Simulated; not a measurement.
# NiO, 4 atoms: a relaxation on CPU cores

The task is the relaxed geometry of NiO in a cell of 4 atoms. How long does it take, and what comes out?

Computed with a development build (DFT, PBE+U, PAW, task relax, unless a step's input says otherwise).

## (1) The system as given

Symmetry: Fm-3m, No. 225, cubic system. The conventional cell has a = 4.177 Å, b = 4.177 Å, c = 4.177 Å, α = 90.00°, β = 90.00°, γ = 90.00°. Around Ni (site symmetry m-3m) lie 6 O at 2.09 Å. O (site symmetry m-3m) is surrounded by 6 Ni at 2.09 Å.

Structure file:

```
Ni O
1.0
     2.08850    2.08850    4.17700
     2.08850    4.17700    2.08850
     4.17700    2.08850    2.08850
Ni O
2 2
Direct
  0.00000 0.00000 0.00000
  0.50000 0.50000 0.50000
  0.25000 0.25000 0.25000
  0.75000 0.75000 0.75000
```

## (2) Running it

File input.yaml:

```yaml
crystal:
  lattice:
    - [2.0885, 2.0885, 4.177]
    - [2.0885, 4.177, 2.0885]
    - [4.177, 2.0885, 2.0885]
  atoms:
    - { symbol: Ni, position: [0, 0, 0], spin: 2.0 }
    - { symbol: Ni, position: [0.5, 0.5, 0.5], spin: -2.0 }
    - { symbol: O, position: [0.25, 0.25, 0.25] }
    - { symbol: O, position: [0.75, 0.75, 0.75] }
kpoints:
  mp_grid: { kspacing: 0.2 }
hamiltonian:
  xc: pbe
  pseudopotentials: { kind: paw }
  hubbard: { sites: [{ species: Ni, l: d, u_eff: 6.2 }] }
magnetization:
  spin_polarized: true
scf:
  occupations: { method: gaussian, width: "0.05 eV" }
  lower_state_search: standard
relax:
  cell: {}
```

Started as:

```
$ dft run input.yaml --threads 4 --max-ram=10GiB --backend cpu --events-out ev
```

Output is read from the event file ev (JSON lines; wall_s counts from the launch). This is an excerpt: events on set-up of hardware, phases and memory, routine notices, empty fields, the tables of k points, levels and occupations and some bookkeeping fields are left out, and numbers are rounded. The stream was stored slimmed: long arrays are kept only as their count, sum of squares and largest size, and of events that repeat many times not all were kept.

ev, shortened:

```text
{"event":"step_started","wall_s":0.174,"data":{"kind":"relax"}}
{"event":"scf_started","wall_s":0.723,"data":{"index":0,"role":"production"}}
[...]
{"event":"density_extrapolation","wall_s":79.831,"data":{"scheme":"transplant","delta_rho_rms_e_ang3":0.08513,"sad_shift_rms_e_ang3":0.03264,"n_densities":0,"n_orbital_sets":0}}
{"event":"scf_started","wall_s":80.314,"data":{"index":1,"role":"production"}}
[... left out: 1 scf_done ...]
[...]
{"event":"density_extrapolation","wall_s":120.098,"data":{"scheme":"transplant","delta_rho_rms_e_ang3":0.08427,"sad_shift_rms_e_ang3":0.02994,"n_densities":0,"n_orbital_sets":0}}
[... left out: 1 scf_started, 1 scf_done ...]
[...]
{"event":"density_extrapolation","wall_s":154.372,"data":{"scheme":"transplant","delta_rho_rms_e_ang3":0.08348,"sad_shift_rms_e_ang3":0.00263,"n_densities":0,"n_orbital_sets":0}}
[... left out: 1 scf_started, 1 scf_done ...]
[...]
[... left out: 1 scf_started, 1 scf_done ...]
[...]
{"event":"step_finished","wall_s":225.183,"data":{"kind":"relax"}}
{"event":"step_started","wall_s":225.183,"data":{"kind":"adjacent_minimum_relaxation"}}
[... left out: 1 scf_started, 1 scf_done ...]
{"event":"scf_started","wall_s":273.533,"data":{"index":6,"role":"production"}}
[... left out: 1 scf_iter ...]
[...]
{"event":"step_finished","wall_s":314.525,"data":{"kind":"adjacent_minimum_relaxation"}}
```

Wall time 5.2 min (4 threads of Arm Neoverse V2 (Grace), shared host); peak memory 2.9 GiB. 

## (3) What the events give

Time by stage:

```
       stage  seconds  share (%)
    start-up     0.72          0
   first SCF       79         25
all after it      230         75
```

Step by step:

```
step  energy change (eV)  largest force (eV/Å)  pressure (GPa)  volume (Å³)  seconds
   1              0.0000                0.0000           10.83        36.44       80
   2             -0.0481                0.0000            5.15        37.41      120
   3             -0.0638                0.0000            0.41        38.34      150
   4             -0.0639                0.0000            0.02        38.43      190
   5             -0.0642                0.0000            0.03        38.43      230
```

## (4) Outcome

| quantity | value |
| --- | --- |
| free energy | -12809.5947 eV (-3202.3987 eV/atom) |
| electrons solved for | 48 |
| SCF passes in all | 88 |
| total and absolute magnetisation | 0.00, 3.62 μB |
| site moments | Ni -1.69 to +1.69, O +0.00 μB |
| largest force | 0.000 eV/Å |
| pressure | 0.03 GPa |
| energy from the first step to the last | -16.1 meV/atom (a search of other states lies between) |
| wall time | 5.2 min (4 threads of Arm Neoverse V2 (Grace), shared host) |

The largest share of the engine's clock (75 %) was the work after the first SCF. The moments cancel; this is the state that this run reached, after the program's own search of nearby states. Forces vanish by symmetry, so the stress drives the 5 steps: the pressure went from 10.83 to 0.03 GPa, and the volume changed by +5.5 %.
